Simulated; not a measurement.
# FeRe3: a trial structure relaxed, part 3 of 3

Aim: relax FeRe3 from this start, BiF3 (D0_3) type (Fm-3m, No. 225), and see where it ends.

DFT PBE, scalar-relativistic, plane waves, PAW.

### Step 5. A further run, with the input changed

The input, input.yaml:

```yaml
crystal:
  lattice:
    - [0.0, 3.0567247558, 3.0567247558]
    - [3.0567247558, 0.0, 3.0567247558]
    - [3.0567247558, 3.0567247558, 0.0]
  atoms:
    - { symbol: Fe, position: [0.0, 0.0, 0.0], spin: 2.6 }
    - { symbol: Re, position: [0.5, 0.5, 0.5] }
    - { symbol: Re, position: [0.25, 0.25, 0.25], spin: 0.23 }
    - { symbol: Re, position: [0.75, 0.75, 0.75], spin: 0.23 }
basis:
  ecutwfc: 420
kpoints:
  mp_grid: { grid: [14, 14, 14] }
hamiltonian:
  xc: pbe
scf:
  occupations: { method: fixed }
  max_iter: 60
output:
  forces: true
  eigenvalues: true
  stress: true
magnetization:
  spin_polarized: true
```

The run is started by

```sh
dft run input.yaml --threads 1 --pin off --max-ram 2560MiB --backend cpu --events-out ev --progress --plain --runs-dir out
```

The log of the run:

```text
Error: inconsistent input (scf.occupations.method, magnetization): a σ = 0 step fill (method: fixed, or a smearing width below the step floor) cannot realise an odd electron count (61) without a locked total moment — the per-k integer fill puts the same N_el/2 bands in each spin channel; set magnetization.spin_polarized: true with magnetization.spin_locking.lock_magnetization: hard and an odd magnetization.initial_magnetization (the unpaired electron then fills one channel), or use a smearing method with a finite width, such as fermi_dirac
```

Wall time 0.06 s (1 thread of Arm Neoverse V2, shared host); peak memory 0.073 GiB.

### Step 6. Reading the log

The run ended at the input check. It says: «inconsistent input (scf.occupations.method, magnetization): a σ = 0 step fill (method: fixed, or a smearing width below the step floor) cannot realise an odd electron count (61) without a locked total moment ...»

The suspect setting: scf.occupations.method is fixed. Fixed occupations fill the same number of bands at every k-point, which holds only for a system with a gap.

Fix: set scf.occupations.method to gaussian.

### Step 7. Results

What follows sums up all 3 parts. Changes of volume or cell count from the first structure of part 1.

Formation energies count from the elements, computed with the same settings in runs not shown here.

| quantity | value |
| --- | --- |
| cell (conventional) | a = 6.113 Å, b = 6.113 Å, c = 6.113 Å, α = 90.00°, β = 90.00°, γ = 90.00° |
| space group | Fm-3m (No. 225) |
| volume | 14.28 Å³/atom |
| gap on the mesh | none (metal) |
| formation energy from the elements | +0.178 eV/atom |
| largest moment | 2.29 μB |

In words: The space group stayed Fm-3m, and from the first guess the volume went from 14.90 to 14.28 Å³/atom. The formation energy of +0.18 eV/atom is positive, so the elements lie lower than this structure; another structure of the compound can lie lower. The runs treat Re without spin-orbit coupling.
